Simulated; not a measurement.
# Cl2FH3W: molecular dynamics, part 2 of 2

Aim: follow the molecule's vibrations and see whether its bonds hold. The start is relaxed first. Runs: 166 steps of 0.25 fs under a Langevin thermostat at 400 K; 166 steps of 0.5 fs under a Langevin thermostat at 300 K; 166 steps of 0.5 fs at constant energy, with velocities drawn for 1500 K.

RKS PBE0-D4/def2-SVP. Earlier steps stand in the parts before.

### 10 Snapshots as a file

Positions (Å) and forces (eV/Å):

```xyz
7
time_fs=10.5 T=210 dE=0.0300
W    -0.267    0.312   -0.258   -0.620    1.396   -0.728
H    -0.012   -0.463    1.131    0.115   -0.451    0.743
H     1.276    0.154    0.356   -0.095    0.297    0.005
Cl    0.337    2.460    0.345   -0.233   -0.405   -0.213
F    -1.994   -0.200    0.327    0.469    0.294   -0.255
H     0.582   -1.027   -0.126    0.490   -1.222   -0.296
Cl    0.167   -0.193   -2.487   -0.126    0.092    0.743
7
time_fs=21.0 T=123 dE=0.1233
W    -0.274    0.304   -0.257    3.007   -0.421    0.496
H    -0.032   -0.479    1.267   -0.021    0.342   -0.953
H     1.265    0.246    0.369   -0.067   -0.071    0.137
Cl    0.357    2.467    0.353   -0.535   -0.621   -0.395
F    -1.954   -0.161    0.297   -1.353   -0.186    0.343
H     0.730   -1.108   -0.109   -0.878    0.874   -0.405
Cl    0.133   -0.165   -2.501   -0.153    0.085    0.776
7
time_fs=31.0 T=232 dE=0.0250
W    -0.269    0.297   -0.258    1.008    2.393   -0.932
H    -0.059   -0.430    1.188    0.263   -0.657    0.297
H     1.239    0.316    0.408    0.112   -0.362    0.224
Cl    0.361    2.459    0.350   -0.539   -0.454   -0.396
F    -1.971   -0.128    0.286   -1.129   -0.182    0.370
H     0.672   -1.016   -0.225    0.357   -0.665    0.013
Cl    0.092   -0.135   -2.495   -0.072   -0.072    0.425
7
time_fs=41.5 T=376 dE=-0.1105
W    -0.260    0.301   -0.260   -0.060    0.084    1.025
H    -0.028   -0.582    1.143   -0.118   -0.180   -0.345
H     1.237    0.264    0.489   -0.303   -0.261   -0.124
Cl    0.355    2.433    0.333   -0.319   -0.067   -0.296
F    -2.041   -0.096    0.289    0.868    0.300   -0.250
H     0.669   -1.072   -0.342    0.012    0.121    0.126
Cl    0.041   -0.104   -2.477   -0.081    0.003   -0.135
7
time_fs=52.0 T=383 dE=-0.1138
W    -0.255    0.306   -0.260   -0.910   -2.198    1.341
H    -0.033   -0.803    1.008   -0.423    0.351   -0.442
H     1.173    0.121    0.534    0.221    0.162    0.162
Cl    0.341    2.404    0.306    0.081    0.470   -0.044
F    -2.075   -0.047    0.282    1.413    0.402   -0.392
H     0.682   -1.107   -0.416   -0.283    0.694    0.058
Cl   -0.016   -0.074   -2.463   -0.098    0.120   -0.683
7
time_fs=62.0 T=400 dE=-0.1355
W    -0.256    0.300   -0.255   -0.893   -0.302    0.405
H    -0.156   -0.946    0.775   -0.153   -0.437    0.652
H     1.174    0.028    0.609   -0.396    0.392   -0.069
Cl    0.323    2.384    0.277    0.411    1.018    0.244
F    -2.043    0.019    0.260    0.165    0.186   -0.085
H     0.648   -0.986   -0.463    0.970   -0.999   -0.299
Cl   -0.072   -0.047   -2.464   -0.104    0.143   -0.850
7
time_fs=72.5 T=391 dE=-0.1511
W    -0.261    0.286   -0.248    1.444   -2.666   -0.473
H    -0.329   -1.151    0.685    0.350    0.786   -0.067
H     1.069    0.047    0.710    0.055   -0.026    0.274
Cl    0.318    2.389    0.251    0.300    0.719    0.268
F    -2.011    0.097    0.236   -1.496    0.090    0.283
H     0.805   -1.034   -0.554   -0.493    0.838    0.339
Cl   -0.135   -0.011   -2.480   -0.160    0.259   -0.623
7
time_fs=83.0 T=484 dE=-0.2352
W    -0.259    0.261   -0.244   -0.393    0.714   -0.869
H    -0.381   -1.154    0.619    0.353    0.052    0.379
H     0.968    0.071    0.867    0.067   -0.193   -0.025
Cl    0.325    2.411    0.231    0.133   -0.068    0.169
F    -2.052    0.176    0.221   -0.370   -0.197    0.067
H     0.870   -0.891   -0.564    0.176   -0.428    0.204
Cl   -0.201    0.032   -2.512    0.034    0.119    0.076
```

On run 2: Against a set 300 K the second half averages 406 K with a spread of 47 K; the potential energy of that half lies 21 meV/atom under the start, so the atoms have moved to lower-lying arrangements, and the energy set free heats the cell. The bonding pattern survives the run.

### 11 Run 3

166 steps of 0.5 fs at constant energy, with velocities drawn for 1500 K, starting from the last frame of an earlier run, with new velocities.

Input file input.yaml:

```yaml
crystal:
  periodic: [false, false, false]
  atoms:
    - { symbol: W, position_ang: [-0.258519, 0.261449, -0.244515] }
    - { symbol: H, position_ang: [-0.380782, -1.154107, 0.619291] }
    - { symbol: H, position_ang: [0.967789, 0.071176, 0.866692] }
    - { symbol: Cl, position_ang: [0.32473, 2.411255, 0.231145] }
    - { symbol: F, position_ang: [-2.051857, 0.17575, 0.220598] }
    - { symbol: H, position_ang: [0.870309, -0.891218, -0.563577] }
    - { symbol: Cl, position_ang: [-0.201301, 0.032326, -2.511906] }
basis:
  gaussian: { orbitals: def2-SVP }
hamiltonian:
  xc: pbe0
  dispersion: d4
md:
  timestep: 0.5
  n_steps: 166
  ensemble: nve
  temperature: 1500.0
  initial_velocities: maxwell_boltzmann
  seed: 840966
```

The run is started by

```
$ dft run input.yaml --threads 2 --pin off --max-ram 3072MiB --backend cpu --events-out ev --progress --plain --runs-dir out
```

The log of the run, shortened:

```text
Warning: RAYON_NUM_THREADS=2 ignored (pool sized by the plan → 2); use --threads N
[...]
Functional definition: PBE0
[...]
998 factors; integrals over basis functions are off by at most 4.4e-4 eV
[...]
mean field -29617.83130165 eV, -1088.4352246487 hartree, gradient 2.9e-5 eV, S^2 0.000000; 0 other end points of the search recorded, 0 dependent functions left out
[...]
reference -29617.83134756 eV, -1088.4352263358 hartree; 30, 30 occupied and 67, 67 virtual orbitals, 998 factors
md step     0: t =     0.00 fs  T =  1500.0 K  F+E_penalty+E_count = -29618.00319287 eV  E_kin = 0.969450 eV  conserved = -29617.03374288 eV  (30 SCF iters)
[...]
md step    20: t =    10.00 fs  T =   847.2 K  F+E_penalty+E_count = -29617.57987082 eV  E_kin = 0.547536 eV  conserved = -29617.03233495 eV  (35 SCF iters, 15 dispersion substeps)
[...]
md step    40: t =    20.00 fs  T =   464.3 K  F+E_penalty+E_count = -29617.33082216 eV  E_kin = 0.300082 eV  conserved = -29617.03074047 eV  (36 SCF iters, 15 dispersion substeps)
[...]
md step    60: t =    30.00 fs  T =   817.2 K  F+E_penalty+E_count = -29617.55924052 eV  E_kin = 0.528159 eV  conserved = -29617.03108145 eV  (35 SCF iters, 15 dispersion substeps)
[...]
md step    79: t =    39.50 fs  T =   881.9 K  F+E_penalty+E_count = -29617.60168388 eV  E_kin = 0.569960 eV  conserved = -29617.03172378 eV  (36 SCF iters, 15 dispersion substeps)
md step    80: t =    40.00 fs  T =   920.3 K  F+E_penalty+E_count = -29617.62653784 eV  E_kin = 0.594796 eV  conserved = -29617.03174169 eV  (35 SCF iters, 15 dispersion substeps)
```

### 12 The output, continued: dynamics from the last frame of an earlier run

Output, continued, shortened:

```text
md step    81: t =    40.50 fs  T =   959.1 K  F+E_penalty+E_count = -29617.65166203 eV  E_kin = 0.619838 eV  conserved = -29617.03182360 eV  (35 SCF iters, 15 dispersion substeps)
[...]
md step   102: t =    51.00 fs  T =   702.6 K  F+E_penalty+E_count = -29617.48528422 eV  E_kin = 0.454106 eV  conserved = -29617.03117868 eV  (37 SCF iters, 15 dispersion substeps)
[...]
md step   123: t =    61.50 fs  T =   511.9 K  F+E_penalty+E_count = -29617.36158010 eV  E_kin = 0.330871 eV  conserved = -29617.03070943 eV  (36 SCF iters, 15 dispersion substeps)
[...]
md step   144: t =    72.00 fs  T =   806.9 K  F+E_penalty+E_count = -29617.55294100 eV  E_kin = 0.521528 eV  conserved = -29617.03141263 eV  (37 SCF iters, 15 dispersion substeps)
[...]
md step   165: t =    82.50 fs  T =   961.3 K  F+E_penalty+E_count = -29617.65302238 eV  E_kin = 0.621266 eV  conserved = -29617.03175648 eV  (33 SCF iters, 15 dispersion substeps)
[...]
md step   166: t =    83.00 fs  T =   913.0 K  F+E_penalty+E_count = -29617.62167300 eV  E_kin = 0.590057 eV  conserved = -29617.03161553 eV  (31 SCF iters, 15 dispersion substeps)
Total energy: -29617.62171952 eV, -1088.4275226474 hartree
Atom 0 at    -0.289025     0.264015    -0.222813 Å, force     2.503862     2.309225     0.543984 eV/Å
Atom 1 at     0.048180    -0.878224     0.917836 Å, force    -0.745658    -0.289665     0.395959 eV/Å
Atom 2 at     1.246000     0.248304     0.683683 Å, force    -1.276907    -0.213028    -0.626329 eV/Å
Atom 3 at     0.442467     2.407089     0.114216 Å, force    -0.332393     0.238452    -0.044812 eV/Å
Atom 4 at    -2.044769    -0.055252     0.153620 Å, force    -1.417482    -0.358243     0.731797 eV/Å
Atom 5 at     0.640758    -1.010791    -0.283824 Å, force     1.151960    -1.298101    -0.892688 eV/Å
Atom 6 at    -0.178218     0.137502    -2.482867 Å, force     0.116617    -0.388640    -0.107911 eV/Å
Dipole moment:     0.004078    -0.104615     0.081057 e Å
```

It took 8.5 min on 2 threads of Arm Neoverse V1, shared host; peak memory 0.21 GiB.

### 13 What the atoms did

The trajectory, every 7 steps (energies from step 0):

```csv
time (fs),T (K),potential energy change (meV/atom),total energy change (meV/atom)
0.0,1500,0.0,0.00
3.5,829,62.4,0.44
7.0,802,64.8,0.28
10.5,827,62.3,0.21
14.0,937,52.3,0.28
17.5,896,56.0,0.22
21.0,463,96.1,0.36
24.5,734,71.0,0.26
28.0,731,71.3,0.30
31.5,1095,37.4,0.01
35.0,765,68.3,0.41
38.5,808,64.2,0.28
42.0,1051,41.7,0.18
45.5,873,58.3,0.42
49.0,994,46.8,0.11
52.5,592,84.1,0.34
56.0,640,79.7,0.33
59.5,772,67.3,0.09
63.0,567,86.4,0.29
66.5,631,80.5,0.29
70.0,598,83.6,0.34
73.5,1048,42.0,0.22
77.0,1002,46.3,0.30
80.5,1095,37.4,0.06
83.0,913,54.5,0.30
```

time (fs), T (K) and a bar:
```
      0.0       1500 ##############################
      3.5        829 ##########
      7.0        802 #########
     11.0        799 #########
     14.5       1031 ################
     18.0        775 #########
     21.5        487 
     25.5        802 #########
     29.0        707 #######
     32.5       1137 ###################
     36.0        693 ######
     39.5        882 ############
     43.5       1017 ################
     47.0        981 ###############
     50.5        770 ########
     54.0        575 ###
     57.5        755 ########
     61.5        512 #
     65.0        731 #######
     68.5        550 ##
     72.0        807 #########
     76.0       1141 ###################
     79.5       1029 ################
     83.0        913 #############
```

### 14 Frames from the trajectory

Extended XYZ, with forces in eV/Å:

```xyz
7
time_fs=10.5 T=827 dE=0.4363
W    -0.247    0.270   -0.243   -2.729   -2.938    0.064
H    -0.323   -1.106    0.793    0.319    0.815   -0.145
H     1.037    0.381    0.752    0.691   -1.196    0.600
Cl    0.326    2.349    0.194    0.152    1.800    0.119
F    -2.150    0.138    0.188    2.111    0.157   -0.311
H     0.835   -1.123   -0.498   -0.714    1.388    0.346
Cl   -0.214    0.065   -2.469    0.171   -0.025   -0.673
7
time_fs=21.0 T=463 dE=0.6729
W    -0.250    0.271   -0.239   -1.008   -1.124    2.206
H    -0.076   -0.732    1.065   -0.647   -0.720    0.159
H     1.266   -0.148    0.760   -1.518    1.249   -1.021
Cl    0.334    2.335    0.162    0.703    1.886    0.452
F    -2.143    0.105    0.141    1.755    0.079    0.018
H     0.760   -0.988   -0.337    0.503   -0.924   -0.601
Cl   -0.221    0.096   -2.445    0.213   -0.445   -1.213
7
time_fs=31.0 T=1014 dE=0.3146
W    -0.261    0.263   -0.228   -1.022    0.128   -1.163
H    -0.320   -0.717    1.170    0.292   -0.358   -0.621
H     1.072    0.077    0.567    1.741   -0.209    1.525
Cl    0.360    2.369    0.142    0.292    0.727    0.222
F    -2.058    0.077    0.100   -1.214   -0.072    0.649
H     0.740   -1.061   -0.539   -0.158    0.121    0.401
Cl   -0.223    0.114   -2.455    0.067   -0.338   -1.012
7
time_fs=41.5 T=1028 dE=0.3064
W    -0.270    0.254   -0.216    3.467   -1.226   -0.576
H    -0.355   -1.108    0.817    0.435    0.682   -0.134
H     1.126    0.256    0.829   -0.825   -0.662   -0.353
Cl    0.394    2.428    0.128   -0.234   -0.164    0.021
F    -2.028    0.048    0.085   -2.358    0.009    0.635
H     0.696   -1.212   -0.513   -0.601    1.407    0.299
Cl   -0.223    0.124   -2.491    0.116   -0.046    0.109
7
time_fs=52.0 T=615 dE=0.5746
W    -0.269    0.247   -0.209    0.047    1.755    0.222
H    -0.099   -1.199    0.533   -0.754   -0.369    0.812
H     0.919   -0.108    1.160   -0.942    0.829   -1.547
Cl    0.423    2.481    0.117   -0.246   -1.196    0.280
F    -2.108    0.017    0.103    0.638   -0.100    0.099
H     0.748   -0.971   -0.402    1.055   -0.839   -0.747
Cl   -0.219    0.131   -2.526    0.203   -0.080    0.880
7
time_fs=62.0 T=492 dE=0.6547
W    -0.268    0.244   -0.207   -4.361    1.751   -3.787
H    -0.355   -1.167    0.731    0.361    0.382   -0.239
H     0.701   -0.015    0.924    2.890   -0.411    2.431
Cl    0.444    2.500    0.113   -0.447   -1.770    0.234
F    -2.162   -0.015    0.127    1.866    0.219   -0.232
H     1.038   -0.755   -0.631   -0.485   -0.132    0.648
Cl   -0.209    0.136   -2.538    0.175   -0.038    0.944
7
time_fs=72.5 T=885 dE=0.3998
W    -0.279    0.250   -0.214    2.084    0.630    0.355
H    -0.324   -1.021    0.893    0.465    0.071   -0.257
H     1.143    0.177    0.902   -1.554   -0.123   -1.056
Cl    0.452    2.470    0.114   -0.656   -1.193   -0.054
F    -2.126   -0.038    0.140    1.060    0.228   -0.126
H     1.120   -0.820   -0.481   -1.445    0.563    0.320
Cl   -0.195    0.140   -2.521    0.045   -0.176    0.817
7
time_fs=83.0 T=913 dE=0.3815
W    -0.289    0.264   -0.223    2.504    2.309    0.544
H     0.048   -0.878    0.918   -0.746   -0.290    0.396
H     1.246    0.248    0.684   -1.277   -0.213   -0.626
Cl    0.443    2.407    0.114   -0.332    0.238   -0.045
F    -2.045   -0.055    0.154   -1.417   -0.358    0.732
H     0.641   -1.011   -0.284    1.152   -1.298   -0.893
Cl   -0.178    0.138   -2.483    0.117   -0.389   -0.108
```

Reading of run 3. The temperature starts at 1500 K and averages 819 K in the second half, where it ranges from 492 to 1193 K. The total energy strays from its start by at most 0.47 meV/atom, 0.6 % of the mean kinetic energy, so a step of 0.5 fs is short enough over this time. The bonds all hold.

### 15 Summary of results

This closing draws on all 2 parts.

```
                                 quantity                                    value
                  relaxation of the start                  7 moves, 2.998 eV lower
                            run 1: length                     166 steps of 0.25 fs
  run 1: temperature, first and last step                            343 and 469 K
          run 1: temperature, second half            mean 355 K, from 225 to 521 K
     run 1: potential energy, second half  +25 meV/atom from this run's first step
            run 1: bonds formed or broken                                        0
                            run 2: length                      166 steps of 0.5 fs
  run 2: temperature, first and last step                            257 and 484 K
          run 2: temperature, second half            mean 406 K, from 309 to 487 K
     run 2: potential energy, second half  -21 meV/atom from this run's first step
            run 2: bonds formed or broken                                        0
                            run 3: length                      166 steps of 0.5 fs
  run 3: temperature, first and last step                           1500 and 913 K
          run 3: temperature, second half           mean 819 K, from 492 to 1193 K
     run 3: potential energy, second half  +63 meV/atom from this run's first step
run 3: largest change of the total energy                            0.47 meV/atom
            run 3: bonds formed or broken                                        0
```

**Reading.** Mean temperatures of the second halves: 355 K, 406 K, 819 K. No bond formed or broke in any run. 83 fs on 7 atoms is far too short and small for converged averages. The nuclei move classically, without zero-point motion, which matters most for hydrogen.
